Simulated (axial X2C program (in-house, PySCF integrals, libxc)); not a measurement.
# All-electron X2C curves of RgF²⁺, part 2 of 2

Computed with an in-house X2C program for linear molecules on PySCF integrals; all-electron X2C, Rg dyall-v2z, F dyall-v2z. Earlier steps stand in the parts before.

## (10) PBE0, 2c

State followed: Ω = 4 (excess of +ω over −ω: ω = 3/2, ω = 5/2). The scan is laid around 1.831 Å, a first estimate of the minimum, and this SCF restarts from the orbitals of the search.

The SCF at the reference distance of 1.831 Å:

```text
two-component X2C + atomic mean field  PBE0
basis functions 187  fitting functions 1048  grid points 5075
iter        total energy     max residual
   1     -46200.982031192     5.62e+00
   2     -46201.025534529     3.25e-03
   3     -46201.025128523     1.03e-02
   4     -46201.025584254     2.30e-03
   5     -46201.025613817     3.55e-04
   6     -46201.025614555     1.08e-04
   7     -46201.025614707     1.98e-05
   8     -46201.025614733     8.60e-06
   9     -46201.025614742     4.78e-06
  10     -46201.025614745     2.33e-06
  11     -46201.025614745     6.23e-07
converged
one-electron -62526.44894423  Coulomb 16814.85574908  exact exchange -175.56438447  xc functional -542.22822999  nuclear repulsion 288.72093594  atomic mean-field constant -60.36074108
```

Along the bond, energies from the lowest point:

```csv
R (Å),E (eV),μ (D),HOMO (eV),LUMO (eV),iterations
1.593,1.6793,-0.14,-26.50,-23.33,11
1.666,0.6631,-0.25,-26.72,-23.27,11
1.721,0.2485,-0.30,-26.78,-23.22,11
1.776,0.0463,-0.33,-26.77,-23.18,12
1.831,0.0000,-0.33,-26.75,-23.13,11
1.895,0.0851,-0.31,-26.73,-23.17,12
1.959,0.2715,-0.26,-26.71,-23.24,12
2.042,0.5999,-0.15,-26.67,-23.30,15
2.142,1.0586,0.08,-26.64,-23.34,20
2.289,1.6388,0.79,-26.43,-23.47,25
```

Dipoles are positive if F is the positive end and refer to the centre of mass.

Outer spinors at the reference distance:

```
   ω  occupied  ε (eV)             atomic character     λ mixture
 1/2       yes  -33.24    49% F p, 41% Rg d, 6% F s  86% σ, 14% π
-1/2       yes  -32.99    50% Rg d, 42% F p, 4% F s  63% σ, 37% π
 3/2       yes  -31.59            56% Rg d, 43% F p  89% π, 11% δ
-1/2       yes  -31.45   57% F p, 36% Rg d, 4% Rg s  62% π, 38% σ
-3/2       yes  -31.01             93% Rg d, 7% F p  73% δ, 27% π
 1/2       yes  -30.74   49% F p, 44% Rg d, 5% Rg s  79% π, 21% σ
 3/2       yes  -29.44            71% Rg d, 28% F p  69% δ, 31% π
-3/2       yes  -28.93            59% F p, 38% Rg d  79% π, 21% δ
-1/2       yes  -28.66   55% F p, 35% Rg d, 6% Rg s  80% π, 20% σ
 1/2       yes  -28.57  34% F p, 33% Rg d, 30% Rg s  66% σ, 34% π
 5/2       yes  -27.79                    100% Rg d        100% δ
 3/2       yes  -27.02            74% Rg d, 25% F p  80% π, 20% δ
 1/2       yes  -26.89  40% Rg d, 29% Rg s, 27% F p  62% π, 38% σ
-1/2       yes  -26.75   50% Rg s, 42% Rg d, 7% F p  83% σ, 17% π
-5/2        no  -23.13                    100% Rg d        100% δ
-3/2        no  -23.07            69% Rg d, 29% F p   94% π, 6% δ
 1/2        no  -21.86  35% Rg d, 26% F p, 21% Rg s  86% σ, 14% π
-1/2        no  -21.38  29% Rg d, 27% Rg s, 23% F p   92% σ, 8% π
```

PBE0 fields in the half plane through the axis: z from -2.4 to 4.2 Å across, distance from the axis 0.15 to 2.25 Å upwards; Rg lies at z = 0 and F at z = 1.831 Å; the ELF is damped to zero where the density is low.

log10 density (e/bohr³). Ten even steps from '0' (-7.48 ) to '9' (2.12 ):
```
22333344444333332221100
22334444444444333322110
23344555555544444332210
33445556665555554433221
33445666666655655543321
33455677776666666544321
33456678887667776654322
33456678987777877654332
```

ELF. Ten even steps from '0' (0.00 ) to '9' (0.88 ):
```
00000000000000000000000
00000011110000000000000
00001233321000000000000
00001345543100111000000
00002455554212553100000
00001456555326986300000
00001355555359998410000
00000266665377278510000
```

Re = 1.823 Å, ωe = 768 cm⁻¹, ωexe = 3.69 cm⁻¹, Be = 0.2849 cm⁻¹, De = -0.869 eV, μ = -0.33 D.

## (11) HF, 2c

The SCF at the reference distance of 1.831 Å:

```text
two-component X2C + atomic mean field  HF
basis functions 187  fitting functions 1048  grid points 5075
iter        total energy     max residual
   1     -46185.490538155     2.79e+00
   2     -46185.549813234     2.40e-02
   3     -46185.551973849     2.98e-02
   4     -46185.554953321     6.24e-03
   5     -46185.556144329     9.09e-03
   6     -46185.557009162     9.46e-03
   7     -46185.558588136     6.74e-03
   8     -46185.559861365     2.54e-03
   9     -46185.560125606     2.74e-03
  10     -46185.560457559     2.18e-03
  11     -46185.561022003     2.32e-03
  12     -46185.562047443     1.26e-03
  13     -46185.561920494     1.99e-03
  14     -46185.562278957     4.43e-04
  15     -46185.562302220     3.35e-04
  16     -46185.562315401     4.20e-04
  17     -46185.562321981     1.09e-04
  18     -46185.562322330     1.15e-04
  19     -46185.562323870     1.13e-04
  20     -46185.562323989     1.23e-04
  21     -46185.562325505     6.52e-05
  22     -46185.562326254     4.95e-05
  23     -46185.562326566     5.10e-05
  24     -46185.562326596     4.72e-05
  25     -46185.562326721     3.25e-05
  26     -46185.562326739     3.76e-05
  27     -46185.562326767     3.05e-05
  28     -46185.562326787     1.68e-05
  29     -46185.562326792     1.09e-05
  30     -46185.562326795     6.42e-06
  31     -46185.562326796     4.21e-06
  32     -46185.562326797     2.46e-06
converged
one-electron -62524.77655202  Coulomb 16813.29155667  exact exchange -702.43752631  xc functional 0.00000000  nuclear repulsion 288.72093594  atomic mean-field constant -60.36074108
```

No constants are quoted: the lowest point is the long end of the scan.

## (12) PBEsol, 2c

Output at 1.831 Å:

```text
two-component X2C + atomic mean field  PBEsol
basis functions 187  fitting functions 1048  grid points 5075
iter        total energy     max residual
   1     -46191.166319731     1.41e+00
   2     -46191.158972507     7.04e-02
   3     -46190.901076135     1.93e-01
   4     -46191.176418353     1.49e-02
   5     -46191.177520636     1.79e-03
   6     -46191.177523685     3.34e-03
   7     -46191.177567673     6.76e-04
   8     -46191.177569383     8.52e-05
   9     -46191.177569455     3.97e-05
  10     -46191.177569462     5.10e-06
  11     -46191.177569462     1.64e-06
converged
one-electron -62524.80983838  Coulomb 16813.05858303  exact exchange 0.00000000  xc functional -707.78650898  nuclear repulsion 288.72093594  atomic mean-field constant -60.36074108
```

Re = 1.843 Å, ωe = 719 cm⁻¹, ωexe = 4.14 cm⁻¹, Be = 0.2787 cm⁻¹, De = 0.424 eV, μ = 0.18 D.

## (13) M06, 2c

Output at 1.831 Å:

```text
two-component X2C + atomic mean field  M06
basis functions 187  fitting functions 1048  grid points 5075
iter        total energy     max residual
   1     -46200.564189629     5.55e-01
   2     -46200.572650059     3.20e-02
   3     -46200.518577334     1.19e-01
   4     -46200.577638395     3.07e-03
   5     -46200.577724724     9.98e-04
   6     -46200.577739596     1.55e-04
   7     -46200.577742010     1.41e-04
   8     -46200.577742987     4.03e-05
   9     -46200.577743249     1.62e-05
  10     -46200.577743277     1.02e-05
  11     -46200.577743288     4.91e-06
  12     -46200.577743290     1.63e-06
converged
one-electron -62526.00638372  Coulomb 16814.47242127  exact exchange -189.63051133  xc functional -527.77346437  nuclear repulsion 288.72093594  atomic mean-field constant -60.36074108
```

No constants are quoted: the dipole of the solution doesn't run smoothly along the scan, a sign that its character may change, so the fit is set aside.

## (14) MP2, 2c

Correlated methods: 16 electrons correlated (frozen shells, counted by type: Rg 6 s, 5 p, 3 d, 2 f; F 1 s), 152 virtual spinors in MP2.

MP2: No constants are quoted: the dipole of the HF reference doesn't run smoothly along the scan, a sign that its character may change, so the fit is set aside.

## (15) A higher determinant, 2c

State: Ω = 1 (excess of +ω over −ω: ω = -3/2, ω = 5/2).

Output at the reference distance:

```text
two-component X2C + atomic mean field  PBE0
basis functions 187  fitting functions 1048  grid points 5075
iter        total energy     max residual
   1     -46200.971856051     5.62e+00
   2     -46201.015302345     3.22e-03
   3     -46201.014826424     1.09e-02
   4     -46201.015354519     2.23e-03
   5     -46201.015385434     3.72e-04
   6     -46201.015386396     1.20e-04
   7     -46201.015386506     1.84e-05
   8     -46201.015386516     9.63e-06
   9     -46201.015386518     4.76e-06
  10     -46201.015386519     1.27e-06
converged
one-electron -62526.68407365  Coulomb 16815.08782494  exact exchange -175.55775210  xc functional -542.22158056  nuclear repulsion 288.72093594  atomic mean-field constant -60.36074108
```

```csv
R (Å),E above the lowest PBE0 point (eV)
1.593,1.988
1.666,0.961
1.721,0.539
1.776,0.331
1.831,0.278
1.895,0.358
1.959,0.540
2.042,0.865
2.142,1.323
```

Re = 1.826 Å, ωe = 765 cm⁻¹, ωexe = 3.52 cm⁻¹, Be = 0.2841 cm⁻¹, μ = -0.25 D. Te = 0.28 eV. As a difference of two determinants it need not be a gap between pure terms.

## (16) The 2c curves together

Energy (eV) of the followed determinant, 2c, from each level's lowest point:

```csv
R (Å),PBE0,HF (dipole not smooth),MP2 (HF's dipole not smooth),PBEsol,M06 (dipole not smooth)
1.593,1.679,2.529,1.494,1.838,1.726
1.666,0.663,1.593,0.485,0.777,0.695
1.721,0.248,1.233,0.101,0.326,0.269
1.776,0.046,1.067,0.000,0.085,0.057
1.831,0.000,0.986,0.394,0.000,0.000
1.895,0.085,0.861,0.940,0.038,0.072
1.959,0.271,0.706,1.357,0.176,0.244
2.042,0.600,0.436,1.404,0.440,0.552
2.142,1.059,0.182,1.251,0.815,0.981
2.289,1.639,0.000,1.149,1.295,1.253
```

Time for the job: 4.7 min (1 thread of Arm Neoverse N1, shared host); peak memory 0.37 GiB.

## (17) Results

This closing draws on all 2 parts.

Lowest determinant that the search found at its distance, spin-free: M_S = 1, Λ = 3 (beyond closed shells: π+α, π+β, π-α, δ+α, δ+β, δ-α).

Lowest determinant that the search found at its distance, 2c: Ω = 4 (excess of +ω over −ω: ω = 3/2, ω = 5/2).

| Hamiltonian | level | Re (Å) | ωe (cm⁻¹) | De (eV) | μ (D) |
| --- | --- | --- | --- | --- | --- |
| spin-free | PBE0 | 1.834 | 748 | -1.27 | -0.25 |
| spin-free | PBEsol | 1.850 | 713 | 0.008 | 0.19 |
| spin-free | M06 | 1.843 | 721 | -0.925 | -0.52 |
| 2c | PBE0 | 1.823 | 768 | -0.869 | -0.33 |
| 2c | PBEsol | 1.843 | 719 | 0.424 | 0.18 |

Dipoles are positive if F is the positive end and refer to the centre of mass. No constants: spin-free HF (the lowest point is the long end of the scan); spin-free MP2 (the reference is strongly spin-contaminated); 2c HF (the lowest point is the long end of the scan); 2c MP2 (the dipole of the HF reference doesn't run smoothly along the scan, a sign that its character may change, so the fit is set aside); 2c M06 (the dipole of the solution doesn't run smoothly along the scan, a sign that its character may change, so the fit is set aside).

Time per point (s) on 1 thread of Arm Neoverse N1, shared host (2c runs); the times are rough: PBE0 1.9, PBEsol 0.48.

In words: At PBE0, going from spin-free to two-component changes Re by -10 mÅ, ωe by +2.6 %, which is small (part of it comes from the scalar share of the two-electron terms). It costs about 1.7 times the time. De moves by +0.40 eV; both De rest on single-determinant atoms, which can miss part of an open shell's spin–orbit lowering. A rise this large is unusual: the two-component atoms may not have reached their lowest states, so this De is in doubt. The higher determinant (M_S = 1, Λ = 0, spin-free) falls 0.11 eV below the followed state's lowest point along the scan, so the followed state isn't shown to be the ground state. De is negative at PBE0, M06: there the minimum lies above the ground-state fragments.

De refers to Rg+ + F+, each in the lowest determinant found, which need not be this curve's own limit. Each curve is one determinant whose occupation by symmetry is held fixed; it was picked as the lowest of a PBE0 search that is not exhaustive. De is counted from the lowest determinant-based energies of the atoms at the same level, without counterpoise correction. Density functionals use the spin component along the axis (collinear). The meta-GGAs lack a current-density term, which matters for open shells with orbital currents, atoms included. With several unpaired electrons one determinant need not be a pure state. At some level an empty orbital lies below a filled one.

Timing: 13 timed runs behind this (inputs of 2 atoms) took 4.2 to 50 s of wall time each (median 15 s), on one thread of Arm Neoverse N1. The machines were shared with other jobs, which can slow a run.
